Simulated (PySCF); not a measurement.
# C26H18N+: NMR shifts, electronic excitations

Aim: compute the NMR shifts, electronic excitations of C26H18N+ (`C[n+]1cc2c3ccccc3ccc2c2cc3cc4ccccc4cc3cc21`).

Computed with PySCF 2.14.0 and routines of our own; the level stands in each step. Atoms count from 0.

## Step 1: The system as given

45 atoms, charge 1, multiplicity 1; geometry from: GFN2-xTB.

## Step 2: NMR shifts: GIAO KT3/6-311G*

What the job is given:

```
{"job": {"kind": "nmr", "basis": "6-311G*", "pop": false, "xc": "KT3"}, "charge": 1, "multiplicity": 1}
C      1.236585    -0.260290    -3.392302
N      1.339519    -0.264380    -1.949774
C      2.524005    -0.393182    -1.387762
C      2.744275    -0.410456    -0.007363
C      4.071089    -0.555130     0.540244
C      5.234156    -0.688505    -0.234967
C      6.467704    -0.822681     0.357297
C      6.599964    -0.830301     1.748557
C      5.485587    -0.702345     2.534133
C      4.212299    -0.563740     1.952344
C      3.063728    -0.432123     2.766671
C      1.814443    -0.295996     2.238258
C      1.617555    -0.280875     0.843073
C      0.314917    -0.139042     0.248043
C     -0.839658    -0.006661     1.000740
C     -2.108464     0.130765     0.422848
C     -3.264565     0.262968     1.197606
C     -4.515376     0.398689     0.611838
C     -5.696858     0.533734     1.388142
C     -6.910996     0.664595     0.789473
C     -7.020764     0.669063    -0.620829
C     -5.914220     0.542653    -1.402249
C     -4.626476     0.403183    -0.821134
C     -3.479636     0.271940    -1.594551
C     -2.219846     0.135351    -1.008907
C     -1.049589     0.001532    -1.775476
C      0.189307    -0.132730    -1.186811
H      0.803599     0.679265    -3.736730
H      0.608593    -1.085973    -3.728186
H      2.222615    -0.371344    -3.837198
H      3.357925    -0.489153    -2.065494
H      5.186826    -0.689110    -1.312377
H      7.347408    -0.923875    -0.259558
H      7.575012    -0.936502     2.196565
H      5.562451    -0.705448     3.610820
H      3.195773    -0.441481     3.838618
H      0.975012    -0.199191     2.905790
H     -0.792157    -0.006033     2.077427
H     -3.180662     0.259658     2.274777
H     -5.606136     0.529673     2.464003
H     -7.805336     0.766553     1.384515
H     -7.996674     0.774576    -1.069503
H     -5.993176     0.545960    -2.479116
H     -3.564437     0.275564    -2.671743
H     -1.165714     0.008844    -2.846160
```

Method: GIAO KT3/6-311G* NMR shielding, non-relativistic, gas phase.

The run is started by

```bash
> OMP_NUM_THREADS=2 python large_run.py task.json out
```

This one command runs all jobs of the session in turn.

The log of the run:

```text
start: PBE on a coarse grid of 38099 points
cycle   1  E = -1054.8649755012  dE =  4.972e+00  |g| = 9.066e-01  |ddm| = 7.793e+00
cycle   2  E = -1052.8546207714  dE =  2.010e+00  |g| = 2.444e+00  |ddm| = 3.405e+00
cycle   3  E = -1054.8492323498  dE = -1.995e+00  |g| = 8.291e-01  |ddm| = 3.244e+00
cycle   4  E = -1055.0920541215  dE = -2.428e-01  |g| = 2.111e-01  |ddm| = 1.184e+00
cycle   5  E = -1055.0892750198  dE =  2.779e-03  |g| = 2.375e-01  |ddm| = 4.433e-01
cycle   6  E = -1055.1027709971  dE = -1.350e-02  |g| = 5.789e-02  |ddm| = 2.632e-01
cycle   7  E = -1055.1035952785  dE = -8.243e-04  |g| = 2.341e-02  |ddm| = 7.491e-02
cycle   8  E = -1055.1037579082  dE = -1.626e-04  |g| = 7.084e-03  |ddm| = 3.066e-02
final grid: 353849 points
cycle   9  E = -1074.0753434926  dE = -1.951e-01  |g| = 1.698e-01  |ddm| = 8.246e-01
cycle  10  E = -1074.0673391897  dE =  8.004e-03  |g| = 1.881e-01  |ddm| = 2.616e-01
cycle  11  E = -1074.0662509015  dE =  1.088e-03  |g| = 1.871e-01  |ddm| = 3.975e-01
cycle  12  E = -1074.0759240308  dE = -9.673e-03  |g| = 6.096e-02  |ddm| = 2.582e-01
cycle  13  E = -1074.0770551015  dE = -1.131e-03  |g| = 1.173e-02  |ddm| = 7.309e-02
cycle  14  E = -1074.0770932645  dE = -3.816e-05  |g| = 4.361e-03  |ddm| = 1.707e-02
cycle  15  E = -1074.0770967985  dE = -3.534e-06  |g| = 2.119e-03  |ddm| = 6.196e-03
cycle  16  E = -1074.0770993063  dE = -2.508e-06  |g| = 6.474e-04  |ddm| = 2.910e-03
cycle  17  E = -1074.0770991168  dE =  1.895e-07  |g| = 2.659e-04  |ddm| = 9.322e-04
cycle  18  E = -1074.0770981575  dE =  9.593e-07  |g| = 7.880e-05  |ddm| = 4.276e-04
converged SCF energy = -1074.0770981575

GIAO shielding tensors (ppm)
atom      isotropic    diamagn.    paramagn.     s11        s22        s33       span
  0 C      146.964     254.867    -107.903    119.600    134.901    186.391     66.791
  1 N       89.110     333.128    -244.018    -16.375     78.847    204.857    221.232
  2 C       58.421     275.705    -217.284    -13.449     54.244    134.469    147.918
  3 C       80.159     274.842    -194.683     18.160     42.291    180.027    161.868
  4 C       69.416     254.039    -184.623     -3.697     26.339    185.605    189.302
  5 C       79.867     266.154    -186.287    -12.174     70.271    181.503    193.677
  6 C       65.681     252.562    -186.881    -33.276     51.061    179.258    212.534
  7 C       68.321     253.528    -185.206    -28.746     53.188    180.522    209.268
  8 C       66.895     257.252    -190.357    -23.252     58.390    165.548    188.799
  9 C       67.487     259.589    -192.102     -0.396     10.976    191.880    192.276
 10 C       55.600     266.668    -211.068    -35.806     42.588    160.019    195.825
 11 C       79.632     271.430    -191.798     -7.926     69.028    177.794    185.720
 12 C       60.846     260.553    -199.707     -9.178     11.753    179.962    189.141
 13 C       77.427     272.317    -194.890      9.176     45.783    177.323    168.147
 14 C       71.344     274.567    -203.223     -7.768     57.103    164.698    172.466
 15 C       70.814     261.831    -191.016     -0.367     18.074    194.736    195.102
 16 C       69.289     271.465    -202.176     -6.359     61.121    153.103    159.462
 17 C       65.937     261.723    -195.786     -9.604     13.539    193.876    203.480
 18 C       69.462     260.480    -191.018    -20.273     64.756    163.903    184.176
 19 C       68.207     254.234    -186.027    -29.337     55.499    178.457    207.794
 20 C       67.472     253.785    -186.314    -30.352     54.404    178.363    208.715
 21 C       70.207     258.060    -187.853    -18.947     65.446    164.123    183.070
 22 C       65.440     260.638    -195.197     -9.932     12.367    193.886    203.817
 23 C       70.925     269.428    -198.503     -4.848     64.574    153.048    157.897
 24 C       70.233     259.447    -189.214     -0.303     18.650    192.353    192.656
 25 C       81.643     278.057    -196.415     12.774     68.609    163.545    150.770
 26 C       69.205     269.609    -200.404      1.622     51.247    154.747    153.125
 27 H       27.593      31.646      -4.053     21.548     27.558     33.672     12.124
 28 H       27.592      31.333      -3.741     21.550     27.552     33.674     12.124
 29 H       28.203      30.608      -2.405     21.697     29.371     33.542     11.845
 30 H       23.179      34.065     -10.886     14.252     24.311     30.972     16.720
 31 H       23.979      33.356      -9.377     16.669     24.934     30.334     13.665
 32 H       24.219      22.638       1.581     19.348     25.360     27.948      8.600
 33 H       24.333      19.468       4.865     19.757     25.889     27.353      7.595
 34 H       24.220      25.246      -1.026     19.012     25.060     28.588      9.577
 35 H       23.778      32.220      -8.442     18.252     24.464     28.617     10.365
 36 H       23.567      39.390     -15.822     15.186     25.270     30.246     15.060
 37 H       22.732      41.273     -18.540     13.051     24.242     30.905     17.853
 38 H       23.353      37.478     -14.125     15.332     24.602     30.125     14.792
 39 H       23.971      29.621      -5.650     17.806     24.995     29.112     11.306
 40 H       24.279      21.830       2.450     19.343     25.700     27.796      8.453
 41 H       24.256      20.651       3.604     19.348     25.634     27.786      8.438
 42 H       24.029      27.117      -3.088     17.887     25.044     29.157     11.270
 43 H       23.506      34.404     -10.898     15.578     24.606     30.334     14.755
 44 H       23.828      36.621     -12.793     15.038     24.504     31.942     16.904
```

Wall time 2.3 min (2 threads of Intel Xeon at 2.50GHz, shared host); peak memory 1.2 GiB.

No reference compound was run at this level, so shieldings alone are listed. Atoms listed in one row are averaged.

```tsv
atoms	environment	σ (ppm)
C10	aromatic CH	55.6
C2	aromatic CH next to a ring nitrogen	58.4
C12	ring-fusion aromatic carbon	60.8
C22	ring-fusion aromatic carbon	65.4
C6	aromatic CH	65.7
C17	ring-fusion aromatic carbon	65.9
C8	aromatic CH	66.9
C20	aromatic CH	67.5
C9	ring-fusion aromatic carbon	67.5
C19	aromatic CH	68.2
C7	aromatic CH	68.3
C26	ring-fusion aromatic carbon	69.2
C16	aromatic CH	69.3
C4	ring-fusion aromatic carbon	69.4
C18	aromatic CH	69.5
C21	aromatic CH	70.2
C24	ring-fusion aromatic carbon	70.2
C15	ring-fusion aromatic carbon	70.8
C23	aromatic CH	70.9
C14	aromatic CH	71.3
C13	ring-fusion aromatic carbon	77.4
C11	aromatic CH	79.6
C5	aromatic CH	79.9
C3	ring-fusion aromatic carbon	80.2
C25	aromatic CH	81.6
C0	methyl carbon bonded to N	147.0
H37	hydrogen on an aromatic CH	22.73
H30	hydrogen on an aromatic CH next to a ring nitrogen	23.18
H38	hydrogen on an aromatic CH	23.35
H43	hydrogen on an aromatic CH	23.51
H36	hydrogen on an aromatic CH	23.57
H35	hydrogen on an aromatic CH	23.78
H44	hydrogen on an aromatic CH	23.83
H39	hydrogen on an aromatic CH	23.97
H31	hydrogen on an aromatic CH	23.98
H42	hydrogen on an aromatic CH	24.03
H32	hydrogen on an aromatic CH	24.22
H34	hydrogen on an aromatic CH	24.22
H41	hydrogen on an aromatic CH	24.26
H40	hydrogen on an aromatic CH	24.28
```

Ring of atoms N1, C2, C3, C12, C13, C26: NICS(0) -3.1, NICS(1) -5.4, NICS(1)zz -9.8 ppm (means of both faces).

Ring of atoms C3, C4, C9, C10, C11, C12: NICS(0) -5.1, NICS(1) -8.1, NICS(1)zz -17.3 ppm (means of both faces).

Ring of atoms C4, C5, C6, C7, C8, C9: NICS(0) -9.1, NICS(1) -11.3, NICS(1)zz -28.5 ppm (means of both faces).

## Step 3: Electronic excitations: TDA PBE0/pcSseg-0

Settings changed since step 2:

```diff
@@ -1,2 +1,2 @@
-{"job": {"kind": "nmr", "basis": "6-311G*", "pop": false, "xc": "KT3"}, "charge": 1, "multiplicity": 1}
+{"job": {"kind": "uv", "basis": "pcSseg-0", "grid": 1, "kgrid": 0, "vcut": 2.5, "nstates": 1, "ntriplets": 0, "tda": true, "delta": ["ip_vertical"], "pop": false, "xc": "PBE0", "scf": {"level_shift": 0.3}}, "charge": 1, "multiplicity": 1}
 C      1.236585    -0.260290    -3.392302
```

Method: TDA PBE0/pcSseg-0, vertical, gas phase, core orbitals frozen in the response, virtual orbitals cut by energy.

The log of the run:

```text
final grid: 166862 points
cycle   1  E = -1052.5174065333  dE =  6.197e+00  |g| = 6.435e-01  |ddm| = 8.294e+00
cycle   2  E = -1052.6399534892  dE = -1.225e-01  |g| = 3.795e-01  |ddm| = 1.660e+00
cycle   3  E = -1052.6752832334  dE = -3.533e-02  |g| = 7.213e-02  |ddm| = 5.277e-01
cycle   4  E = -1052.6767894174  dE = -1.506e-03  |g| = 3.790e-02  |ddm| = 1.848e-01
cycle   5  E = -1052.6771863479  dE = -3.969e-04  |g| = 8.800e-03  |ddm| = 5.045e-02
cycle   6  E = -1052.6772367436  dE = -5.040e-05  |g| = 3.827e-03  |ddm| = 1.999e-02
cycle   7  E = -1052.6772502913  dE = -1.355e-05  |g| = 2.071e-03  |ddm| = 9.983e-03
cycle   8  E = -1052.6772573761  dE = -7.085e-06  |g| = 1.288e-03  |ddm| = 6.954e-03
cycle   9  E = -1052.6772597198  dE = -2.344e-06  |g| = 8.778e-04  |ddm| = 4.224e-03
cycle  10  E = -1052.6772607910  dE = -1.071e-06  |g| = 6.638e-04  |ddm| = 2.695e-03
cycle  11  E = -1052.6772633979  dE = -2.607e-06  |g| = 4.811e-04  |ddm| = 1.806e-03
cycle  12  E = -1052.6772629741  dE =  4.238e-07  |g| = 4.633e-04  |ddm| = 1.706e-03
cycle  13  E = -1052.6772614698  dE =  1.504e-06  |g| = 3.603e-04  |ddm| = 1.076e-03
cycle  14  E = -1052.6772607032  dE =  7.666e-07  |g| = 3.117e-04  |ddm| = 9.013e-04
cycle  15  E = -1052.6772618947  dE = -1.192e-06  |g| = 2.454e-04  |ddm| = 6.911e-04
cycle  16  E = -1052.6772600557  dE =  1.839e-06  |g| = 1.907e-04  |ddm| = 5.410e-04
cycle  17  E = -1052.6772635460  dE = -3.490e-06  |g| = 1.634e-04  |ddm| = 4.458e-04
cycle  18  E = -1052.6772621793  dE =  1.367e-06  |g| = 1.244e-04  |ddm| = 3.171e-04
cycle  19  E = -1052.6772603060  dE =  1.873e-06  |g| = 1.065e-04  |ddm| = 2.887e-04
cycle  20  E = -1052.6772618284  dE = -1.522e-06  |g| = 9.290e-05  |ddm| = 2.161e-04
level shift removed, Fock matrix diagonalised once more
converged SCF energy = -1052.6772618284
Vertical ionisation energy (delta-SCF) = 9.9389 eV   <S^2> = 0.769

Static polarisability (au): isotropic 346.562, principal 99.146 281.853 658.687

Singlet excitations
state   eV       nm        f      main configurations
  1   1.8394    674.0   0.02355   H->L 0.97
```

Wall time 1.9 min (2 threads of Intel Xeon at 2.50GHz, shared host); peak memory 1.4 GiB.

Frontier orbitals and where they lie:

```tsv
orbital	eV	atoms
HOMO−4	-10.94	C7 14 %, C4 12 %, C22 11 %
HOMO−3	-10.54	C17 14 %, C20 14 %, C14 12 %
HOMO−2	-10.14	C19 11 %, C7 11 %, C22 10 %
HOMO−1	-10.01	C8 14 %, C11 14 %, C5 13 %
HOMO	-8.70	C23 16 %, C16 16 %, C21 12 %
LUMO	-6.32	C2 22 %, C12 14 %, C10 12 %
LUMO+1	-4.83	C16 12 %, C13 11 %, C14 11 %
LUMO+2	-4.47	C3 12 %, C26 12 %, C5 10 %
LUMO+3	-3.77	C11 14 %, C6 14 %, C8 10 %
```

With each of the 1 states as a Gaussian band of 0.4 eV half-width at 1/e, the curve within the window shown has maxima at 675 nm (ε 950) L/(mol cm). Beyond the last state computed it falls off for lack of states. The curve at chosen wavelengths:

nm, ε (L/mol/cm) and a bar:
```
      580        543 ################
      597        667 ####################
      614        776 ########################
      630        858 ###########################
      647        918 #############################
      664        948 ##############################
      681        952 ##############################
      698        931 #############################
      714        894 ############################
      731        840 ##########################
      748        777 ########################
      765        709 #####################
      782        639 ###################
      798        574 #################
      815        508 ##############
      832        447 ############
      849        390 ##########
      866        339 ########
      882        296 #######
      899        255 #####
      916        219 ####
      933        188 ###
      950        161 ##
      966        139 #
      983        119 #
     1000        101
```

Ground-state properties from the same run:

```tsv
property	computed
polarisability (Å³)	51.36
HOMO–LUMO gap (eV)	2.38
−ε(HOMO) (eV)	8.70
```

## Step 4: Electronic excitations: TDDFT revPBE/pcseg-1

Settings changed since step 3:

```diff
@@ -1,2 +1,2 @@
-{"job": {"kind": "uv", "basis": "pcSseg-0", "grid": 1, "kgrid": 0, "vcut": 2.5, "nstates": 1, "ntriplets": 0, "tda": true, "delta": ["ip_vertical"], "pop": false, "xc": "PBE0", "scf": {"level_shift": 0.3}}, "charge": 1, "multiplicity": 1}
+{"job": {"kind": "uv", "basis": "pcseg-1", "grid": 1, "kgrid": 0, "vcut": 1.0, "nstates": 5, "ntriplets": 0, "tda": false, "delta": [], "pop": false, "xc": "revPBE"}, "charge": 1, "multiplicity": 1}
 C      1.236585    -0.260290    -3.392302
```

Level: TDDFT revPBE/pcseg-1, vertical, gas phase, core orbitals frozen in the response, virtual orbitals cut by energy.

The log of the run:

```text
start: PBE on a coarse grid of 38099 points
cycle   1  E = -1054.2351430593  dE =  4.973e+00  |g| = 8.106e-01  |ddm| = 9.692e+00
cycle   2  E = -1052.3168056452  dE =  1.918e+00  |g| = 2.345e+00  |ddm| = 4.430e+00
cycle   3  E = -1054.2546690269  dE = -1.938e+00  |g| = 6.969e-01  |ddm| = 4.017e+00
cycle   4  E = -1054.4276768166  dE = -1.730e-01  |g| = 2.004e-01  |ddm| = 1.457e+00
cycle   5  E = -1054.4275854681  dE =  9.135e-05  |g| = 2.023e-01  |ddm| = 5.301e-01
cycle   6  E = -1054.4374793344  dE = -9.894e-03  |g| = 5.226e-02  |ddm| = 3.060e-01
cycle   7  E = -1054.4381385845  dE = -6.593e-04  |g| = 2.346e-02  |ddm| = 1.021e-01
cycle   8  E = -1054.4382977389  dE = -1.592e-04  |g| = 1.036e-02  |ddm| = 5.017e-02
cycle   9  E = -1054.4383317500  dE = -3.401e-05  |g| = 2.741e-03  |ddm| = 2.015e-02
final grid: 166862 points
cycle  10  E = -1055.6973727080  dE = -1.131e-03  |g| = 3.754e-02  |ddm| = 6.355e-01
cycle  11  E = -1055.6967984407  dE =  5.743e-04  |g| = 5.707e-02  |ddm| = 1.849e-01
cycle  12  E = -1055.6974600234  dE = -6.616e-04  |g| = 3.077e-02  |ddm| = 1.359e-01
cycle  13  E = -1055.6977754543  dE = -3.154e-04  |g| = 4.531e-03  |ddm| = 5.455e-02
cycle  14  E = -1055.6977822981  dE = -6.844e-06  |g| = 1.705e-03  |ddm| = 9.074e-03
cycle  15  E = -1055.6977815951  dE =  7.030e-07  |g| = 8.246e-04  |ddm| = 3.401e-03
cycle  16  E = -1055.6977834873  dE = -1.892e-06  |g| = 1.512e-04  |ddm| = 1.214e-03
cycle  17  E = -1055.6977828519  dE =  6.353e-07  |g| = 7.582e-05  |ddm| = 4.041e-04
converged SCF energy = -1055.6977828519

Static polarisability (au): isotropic 384.116, principal 97.656 306.091 748.602

Singlet excitations
state   eV       nm        f      main configurations
  1   1.2345   1004.3   0.00421   H->L 0.98
  2   2.4406    508.0   0.08176   H-1->L 0.83, H->L+1 0.09
  3   2.5426    487.6   0.00546   H-2->L 0.61, H->L+1 0.19, H->L+2 0.08
  4   2.6738    463.7   0.06778   H->L+1 0.55, H->L+2 0.19, H-2->L 0.13
  5   2.7909    444.2   0.04261   H-3->L 0.73, H->L+2 0.10, H->L+1 0.08
```

It took 58 s on 2 threads of Intel Xeon at 2.50GHz, shared host; peak memory 1.1 GiB.

## Step 5: Electronic excitations: TDDFT OPBE/6-31G*

What the job is given:

```
{"job": {"kind": "uv", "basis": "6-31G*", "grid": 1, "kgrid": 0, "vcut": 1.0, "nstates": 5, "ntriplets": 0, "tda": false, "delta": [], "pop": false, "xc": "OPBE", "scf": {"max_cycle": 52}}, "charge": 1, "multiplicity": 1}
C      1.112927    -0.234261    -3.053072
N      1.205567    -0.237942    -1.754797
C      2.271604    -0.353864    -1.248986
C      2.469848    -0.369410    -0.006627
C      3.663980    -0.499617     0.486220
C      4.710740    -0.619654    -0.211470
C      5.820934    -0.740413     0.321567
C      5.939968    -0.747271     1.573701
C      4.937028    -0.632110     2.280720
C      3.791069    -0.507366     1.757110
C      2.757355    -0.388911     2.490004
C      1.632999    -0.266396     2.014432
C      1.455800    -0.252788     0.758766
C      0.283425    -0.125138     0.223239
C     -0.755692    -0.005995     0.900666
C     -1.897618     0.117688     0.380563
C     -2.938109     0.236671     1.077845
C     -4.063838     0.358820     0.550654
C     -5.127172     0.480361     1.249328
C     -6.219896     0.598136     0.710526
C     -6.318688     0.602157    -0.558746
C     -5.322798     0.488388    -1.262024
C     -4.163828     0.362865    -0.739021
C     -3.131672     0.244746    -1.435096
C     -1.997861     0.121816    -0.908016
C     -0.944630     0.001379    -1.597928
C      0.170376    -0.119457    -1.068130
H      0.723239     0.611338    -3.363057
H      0.547734    -0.977376    -3.355367
H      2.000353    -0.334210    -3.453478
H      3.022132    -0.440238    -1.858945
H      4.668143    -0.620199    -1.181139
H      6.612667    -0.831488    -0.233602
H      6.817511    -0.842852     1.976909
H      5.006206    -0.634903     3.249738
H      2.876196    -0.397333     3.454756
H      0.877511    -0.179272     2.615211
H     -0.712941    -0.005430     1.869684
H     -2.862596     0.233692     2.047299
H     -5.045522     0.476706     2.217603
H     -7.024802     0.689898     1.246064
H     -7.197007     0.697118    -0.962553
H     -5.393858     0.491364    -2.231204
H     -3.207993     0.248008    -2.404569
H     -1.049143     0.007960    -2.561544
```

Level: TDDFT OPBE/6-31G*, vertical, gas phase, core orbitals frozen in the response, virtual orbitals cut by energy.

The log of the run:

```text
final grid: 164014 points
cycle   1  E = -1054.2741244730  dE =  1.268e+01  |g| = 1.238e+00  |ddm| = 1.775e+01
cycle   2  E = -1052.7500138253  dE =  1.524e+00  |g| = 2.333e+00  |ddm| = 8.395e+00
cycle   3  E = -1054.2424483543  dE = -1.492e+00  |g| = 1.160e+00  |ddm| = 5.670e+00
cycle   4  E = -1054.6895479721  dE = -4.471e-01  |g| = 2.148e-01  |ddm| = 2.305e+00
cycle   5  E = -1054.6911067719  dE = -1.559e-03  |g| = 2.155e-01  |ddm| = 1.174e+00
cycle   6  E = -1054.7020623441  dE = -1.096e-02  |g| = 5.461e-02  |ddm| = 5.125e-01
cycle   7  E = -1054.7027143604  dE = -6.520e-04  |g| = 2.242e-02  |ddm| = 1.374e-01
cycle   8  E = -1054.7028417573  dE = -1.274e-04  |g| = 7.248e-03  |ddm| = 5.131e-02
cycle   9  E = -1054.7028543015  dE = -1.254e-05  |g| = 2.955e-03  |ddm| = 1.734e-02
cycle  10  E = -1054.7028548192  dE = -5.177e-07  |g| = 1.171e-03  |ddm| = 7.243e-03
cycle  11  E = -1054.7028566817  dE = -1.862e-06  |g| = 3.874e-04  |ddm| = 2.990e-03
cycle  12  E = -1054.7028567436  dE = -6.193e-08  |g| = 1.003e-04  |ddm| = 1.362e-03
cycle  13  E = -1054.7028567677  dE = -2.410e-08  |g| = 5.208e-05  |ddm| = 1.961e-03
converged SCF energy = -1054.7028567677

Static polarisability (au): isotropic 275.134, principal 75.458 224.174 525.769

Singlet excitations
state   eV       nm        f      main configurations
  1   1.7341    715.0   0.00729   H->L 0.97
  2   3.1476    393.9   0.06887   H-1->L 0.81, H->L+1 0.13
  3   3.3189    373.6   0.00480   H->L+1 0.42, H-2->L 0.37, H-1->L 0.12
  4   3.4255    361.9   0.07191   H->L+1 0.34, H-2->L 0.32, H->L+2 0.28
  5   3.6899    336.0   0.11416   H-3->L 0.61, H->L+2 0.21, H-2->L 0.10
```

Wall time 57 s (2 threads of Intel Xeon at 2.50GHz, shared host); peak memory 1.3 GiB.

All coordinates were scaled by 0.9, so these values belong to a distorted geometry and are kept out of the summary.

(Continued in part 2 of 2.)
